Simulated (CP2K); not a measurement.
# C2H7B2FO (SMILES CB(C)B(O)F): a chain of runs

Wanted: energy and gradient (PM6), then energy and gradient, then energy and gradient, then energy and forces, then energy and forces, then energy and gradient of C2H7B2FO. 

The calculation is run with CP2K 2026.2.

1 further run of the same task is left out (set aside as unsound or not needed).

## 1. Starting point

C2H7B2FO has 13 atoms, charge 0, and is taken as a singlet. As SMILES, `CB(C)B(O)F`. One bond was lengthened or shortened from a relaxed shape.

Bond lengths: C1–B2 1.579 Å, B2–C3 1.579 Å, B2–B4 1.683 Å, B4–O5 1.338 Å, B4–F6 1.360 Å, C1–H7 1.088 Å, C1–H8 1.091 Å, C1–H9 1.088 Å, C3–H10 1.088 Å, C3–H11 1.087 Å, C3–H12 0.982 Å, O5–H13 0.961 Å. Some angles: C1–B2–C3 117.9°, C1–B2–B4 121.2°, C3–B2–B4 120.9°, B2–B4–O5 123.8°, B2–B4–F6 121.2°, O5–B4–F6 114.9°, B2–C1–H7 113.6°, B2–C1–H8 107.6°, B2–C1–H9 114.0°, B2–C3–H10 113.6°.

## 2. Energy and gradient at PM6 (run 1)

Contents of mol.inp:

```
&GLOBAL
  PROJECT_NAME mol
  RUN_TYPE ENERGY_FORCE
  PRINT_LEVEL MEDIUM
&END GLOBAL

&FORCE_EVAL
  METHOD QUICKSTEP
  &DFT
    &QS
      METHOD PM6
      EPS_DEFAULT 1.0E-10
      &SE
        &COULOMB
          CUTOFF [angstrom] 50
          RC_RANGE [angstrom] 0
        &END COULOMB
        &EXCHANGE
          CUTOFF [angstrom] 50
          RC_RANGE [angstrom] 0
        &END EXCHANGE
      &END SE
    &END QS
    &POISSON
      PERIODIC NONE
      POISSON_SOLVER ANALYTIC
    &END POISSON
    ! SCF settings
    &SCF
      SCF_GUESS ATOMIC
      EPS_SCF 1.0E-07
      MAX_SCF 150
      ADDED_MOS 8
      &DIAGONALIZATION
        ALGORITHM STANDARD
      &END DIAGONALIZATION
      &MIXING
        METHOD DIRECT_P_MIXING
        ALPHA 0.4
      &END MIXING
    &END SCF
    &PRINT
      &MOMENTS
        PERIODIC F
        REFERENCE COM
        MAX_MOMENT 1
      &END MOMENTS
      &MO ON
        ENERGIES T
        OCCUPATION_NUMBERS T
        NDIGITS 6
        &EACH
          QS_SCF 0
        &END EACH
        ADD_LAST NUMERIC
      &END MO
      &HIRSHFELD OFF
      &END HIRSHFELD
    &END PRINT
  &END DFT
  &SUBSYS
    &CELL
      ABC 20 21.1 19.4
      PERIODIC NONE
    &END CELL
    &COORD
      C      9.394070     8.863070    10.363679
      B      9.993260    10.218350     9.819479
      C     11.306270    10.146470     8.946009
      B      9.265260    11.695920    10.167229
      O      8.340970    12.272240     9.390249
      F      9.592880    12.397400    11.285559
      H      8.307210     8.850090    10.400029
      H      9.729840     8.745340    11.395229
      H      9.730920     7.981820     9.822699
      H     11.995120    10.968780     9.126949
      H     11.854350     9.212110     9.042029
      H     11.037651    10.224208     8.004771
      H      8.004880    13.118180     9.697159
    &END COORD
  &END SUBSYS
  &PRINT
    &FORCES ON
    &END FORCES
  &END PRINT
&END FORCE_EVAL
```

On the command line:

```sh
$ OMP_NUM_THREADS=1 cp2k.psmp -i mol.inp -o mol.out
```

What it wrote (excerpt; [...] marks lines left out):

```text
CP2K| version string:                                       CP2K version 2026.2
[...]
 GLOBAL| Method name                                                        CP2K
[...]
 GLOBAL| Run type                                                   ENERGY_FORCE
[...]
                             - Atoms:                                         13
[...]
                             - Spherical basis functions:                     31
[...]
 Number of electrons:                                                         34
[...]
     1 P_Mix/Diag. 0.40E+00    0.0     0.83659197       -36.3999345419 -3.64E+01
[...]
    22 DIIS/Diag.  0.66E-07    0.0     0.00000008       -44.7011062939  8.53E-14
  *** SCF run converged in    22 steps ***
  Core-core repulsion energy [eV]:                           2577.25855675327466
  Core Hamiltonian energy [eV]:                             -2012.54021502005730
  Two-electron integral energy [eV]:                        -3562.19460781935004
  Electronic energy [eV]:                                   -3793.63751892973232
  Total energy [eV]:                                        -1216.37896217645743
  Atomic reference energy [eV]:                              1209.29740033524490
  Heat of formation [kcal/mol]:                              -163.30470850243410
[...]
 SE_DIPOLE| Moment [Debye]          0.10443606       0.49141946       0.51190618
 SE_DIPOLE| Derivative [a.u.]       0.00000000       0.00000000       0.00000000
 ENERGY| Total FORCE_EVAL ( QS ) energy [hartree]            -44.701106293915359
 FORCES| Atomic forces [hartree/bohr]
 FORCES|   Atom     x               y               z               |f|
 FORCES|      1 -2.52408760E-03  7.11946409E-03  2.56222062E-03   7.97638775E-03
 FORCES|      2  5.15715551E-04 -5.53500481E-03  2.85790743E-03   6.25059003E-03
 FORCES|      3  1.07124853E-02  2.56703396E-03  5.02639360E-02   5.14568777E-02
 FORCES|      4  2.79412603E-02 -2.81885423E-02  1.32375198E-02   4.18394536E-02
 FORCES|      5 -9.06698811E-03  1.39014195E-02 -2.55137389E-06   1.65969799E-02
 FORCES|      6 -5.05359046E-03 -3.10551008E-03 -9.92218455E-03   1.15599618E-02
 FORCES|      7 -1.82496618E-03  2.10778442E-03 -2.21907959E-03   3.56336511E-03
 FORCES|      8  2.50879221E-03  1.73992589E-03  2.88590171E-03   4.20116759E-03
 FORCES|      9  1.18164779E-03  1.41363328E-03 -3.25335765E-03   3.73884829E-03
 FORCES|     10  1.97949856E-03  3.06564778E-03  6.07097664E-03   7.08331619E-03
 FORCES|     11  4.28618236E-04 -3.31488893E-03  5.81690684E-03   6.70884546E-03
 FORCES|     12 -1.99796280E-02  4.78167891E-03 -6.18789809E-02   6.52001401E-02
 FORCES|     13 -6.81875758E-03  3.44735836E-03 -6.41921496E-03   9.97928130E-03
[...]
```

It took 0.44 s on 1 thread of Arm Neoverse N1, shared host; peak memory 0.14 GiB.

## 3. Energy and gradient at PM6 (run 2)

Contents of job.inp:

```
&GLOBAL
   PROJECT job
   RUN_TYPE ENERGY_FORCE
   PRINT_LEVEL MEDIUM
&END GLOBAL

&FORCE_EVAL
   METHOD QS
   &DFT
      CHARGE 0
      MULTIPLICITY 1
      &QS
         METHOD PM6
         EPS_DEFAULT 1.0E-10
         &SE
            &COULOMB
               CUTOFF [angstrom] 50
               RC_RANGE [angstrom] 0
            &END COULOMB
            &EXCHANGE
               CUTOFF [angstrom] 50
               RC_RANGE [angstrom] 0
            &END EXCHANGE
         &END SE
      &END QS
      &POISSON
         PERIODIC NONE
         POISSON_SOLVER ANALYTIC
      &END POISSON
      &SCF
         SCF_GUESS ATOMIC
         EPS_SCF 1.0E-07
         MAX_SCF 150
         ADDED_MOS 8
         &DIAGONALIZATION
            ALGORITHM STANDARD
         &END DIAGONALIZATION
         &MIXING
            METHOD DIRECT_P_MIXING
            ALPHA 0.4
         &END MIXING
      &END SCF
      &PRINT
         &MOMENTS
            PERIODIC F
            REFERENCE COM
            MAX_MOMENT 1
         &END MOMENTS
         &MO ON
            ENERGIES T
            OCCUPATION_NUMBERS T
            NDIGITS 6
            &EACH
               QS_SCF 0
            &END EACH
            ADD_LAST NUMERIC
         &END MO
         &HIRSHFELD OFF
         &END HIRSHFELD
      &END PRINT
   &END DFT
   &SUBSYS
      &CELL
         ABC [angstrom] 20 21.1 19.4
         PERIODIC NONE
      &END CELL
      &COORD
         C      9.394070     8.863070    10.389848
         B      9.993260    10.218350     9.845648
         C     11.306270    10.146470     8.972178
         B      9.265260    11.695920    10.193398
         O      8.340970    12.272240     9.416418
         F      9.592880    12.397400    11.311728
         H      8.307210     8.850090    10.426198
         H      9.729840     8.745340    11.421398
         H      9.730920     7.981820     9.848868
         H     11.995120    10.968780     9.153118
         H     11.854350     9.212110     9.068198
         H     11.022714    10.228531     7.978602
         H      8.004880    13.118180     9.723328
      &END COORD
   &END SUBSYS
   &PRINT
      &FORCES ON
      &END FORCES
   &END PRINT
&END FORCE_EVAL
```

On the command line:

```sh
$ OMP_NUM_THREADS=1 cp2k.psmp -i job.inp -o job.out
```

What it wrote (excerpt; [...] marks lines left out):

```text
CP2K| version string:                                       CP2K version 2026.2
[...]
 GLOBAL| Method name                                                        CP2K
[...]
 GLOBAL| Run type                                                   ENERGY_FORCE
[...]
                             - Atoms:                                         13
[...]
                             - Spherical basis functions:                     31
[...]
 Number of electrons:                                                         34
[...]
     1 P_Mix/Diag. 0.40E+00    0.0     0.83649597       -36.4327050741 -3.64E+01
[...]
    20 DIIS/Diag.  0.36E-07    0.0     0.00000010       -44.7061185141 -4.12E-13
  *** SCF run converged in    20 steps ***
  Core-core repulsion energy [eV]:                           2574.27217857457981
  Core Hamiltonian energy [eV]:                             -2011.85439652432433
  Two-electron integral energy [eV]:                        -3557.86626734623133
  Electronic energy [eV]:                                   -3790.78753019744045
  Total energy [eV]:                                        -1216.51535162286018
  Atomic reference energy [eV]:                              1209.29740033524490
  Heat of formation [kcal/mol]:                              -166.44992410416504
[...]
 SE_DIPOLE| Moment [Debye]          0.10684258       0.49008030       0.57309970
 SE_DIPOLE| Derivative [a.u.]       0.00000000       0.00000000       0.00000000
 ENERGY| Total FORCE_EVAL ( QS ) energy [hartree]            -44.706118514062808
[...]
```

Run time: 0.42 s. Hardware: 1 thread of Arm Neoverse N1, shared host; peak memory 0.14 GiB.

## 4. Energy and forces at PM6 (run 3)

Contents of qs.inp:

```
&GLOBAL
    PROJECT_NAME qs
    RUN_TYPE ENERGY_FORCE
    PRINT_LEVEL MEDIUM
&END GLOBAL

&FORCE_EVAL
    METHOD Quickstep
    &DFT
        CHARGE 0
        MULTIPLICITY 1
        &QS
            METHOD PM6
            EPS_DEFAULT 1.0E-10
            &SE
                &COULOMB
                    CUTOFF [angstrom] 50
                    RC_RANGE [angstrom] 0
                &END COULOMB
                &EXCHANGE
                    CUTOFF [angstrom] 50
                    RC_RANGE [angstrom] 0
                &END EXCHANGE
            &END SE
        &END QS
        &POISSON
            PERIODIC NONE
            POISSON_SOLVER ANALYTIC
        &END POISSON
        &SCF
            SCF_GUESS ATOMIC
            EPS_SCF 1.0E-07
            MAX_SCF 150
            ADDED_MOS 8
            &DIAGONALIZATION
                ALGORITHM STANDARD
            &END DIAGONALIZATION
            &MIXING
                METHOD DIRECT_P_MIXING
                ALPHA 0.4
            &END MIXING
        &END SCF
        &PRINT
            &MOMENTS
                PERIODIC F
                REFERENCE COM
                MAX_MOMENT 1
            &END MOMENTS
            &MO ON
                ENERGIES T
                OCCUPATION_NUMBERS T
                NDIGITS 6
                &EACH
                    QS_SCF 0
                &END EACH
                ADD_LAST NUMERIC
            &END MO
            &HIRSHFELD OFF
            &END HIRSHFELD
        &END PRINT
    &END DFT
    &SUBSYS
        &CELL
            ABC [angstrom] 20 21.1 19.5
            PERIODIC NONE
        &END CELL
        &COORD
            C      9.394070     8.863070    10.466018
            B      9.993260    10.218350     9.921818
            C     11.306270    10.146470     9.048348
            B      9.265260    11.695920    10.269568
            O      8.340970    12.272240     9.492587
            F      9.592880    12.397400    11.387898
            H      8.307210     8.850090    10.502368
            H      9.729840     8.745340    11.497568
            H      9.730920     7.981820     9.925038
            H     11.995120    10.968780     9.229288
            H     11.854350     9.212110     9.144368
            H     11.007777    10.232854     8.002432
            H      8.004880    13.118180     9.799498
        &END COORD
    &END SUBSYS
    &PRINT
        &FORCES ON
        &END FORCES
    &END PRINT
&END FORCE_EVAL
```

On the command line:

```sh
$ OMP_NUM_THREADS=1 cp2k.psmp qs.inp > qs.out
```

What it wrote (excerpt; [...] marks lines left out):

```text
CP2K| version string:                                       CP2K version 2026.2
[...]
 GLOBAL| Method name                                                        CP2K
[...]
 GLOBAL| Run type                                                   ENERGY_FORCE
[...]
                             - Atoms:                                         13
[...]
                             - Spherical basis functions:                     31
[...]
 Number of electrons:                                                         34
[...]
     1 P_Mix/Diag. 0.40E+00    0.0     0.83640559       -36.4623411349 -3.65E+01
[...]
    20 DIIS/Diag.  0.36E-07    0.0     0.00000010       -44.7079422333 -4.26E-13
  *** SCF run converged in    20 steps ***
  Core-core repulsion energy [eV]:                           2571.39694180004926
  Core Hamiltonian energy [eV]:                             -2011.15715087250351
  Two-electron integral energy [eV]:                        -3553.60953695097078
  Electronic energy [eV]:                                   -3787.96191934798890
  Total energy [eV]:                                        -1216.56497754793963
  Atomic reference energy [eV]:                              1209.29740033524490
  Heat of formation [kcal/mol]:                              -167.59432521383508
[...]
 SE_DIPOLE| Moment [Debye]          0.10806287       0.48879876       0.63493388
 SE_DIPOLE| Derivative [a.u.]       0.00000000       0.00000000       0.00000000
 ENERGY| Total FORCE_EVAL ( QS ) energy [hartree]            -44.707942233331892
[...]
```

Wall time 0.42 s (1 thread of Arm Neoverse N1, shared host); peak memory 0.14 GiB.

[end of part 1 of 2]
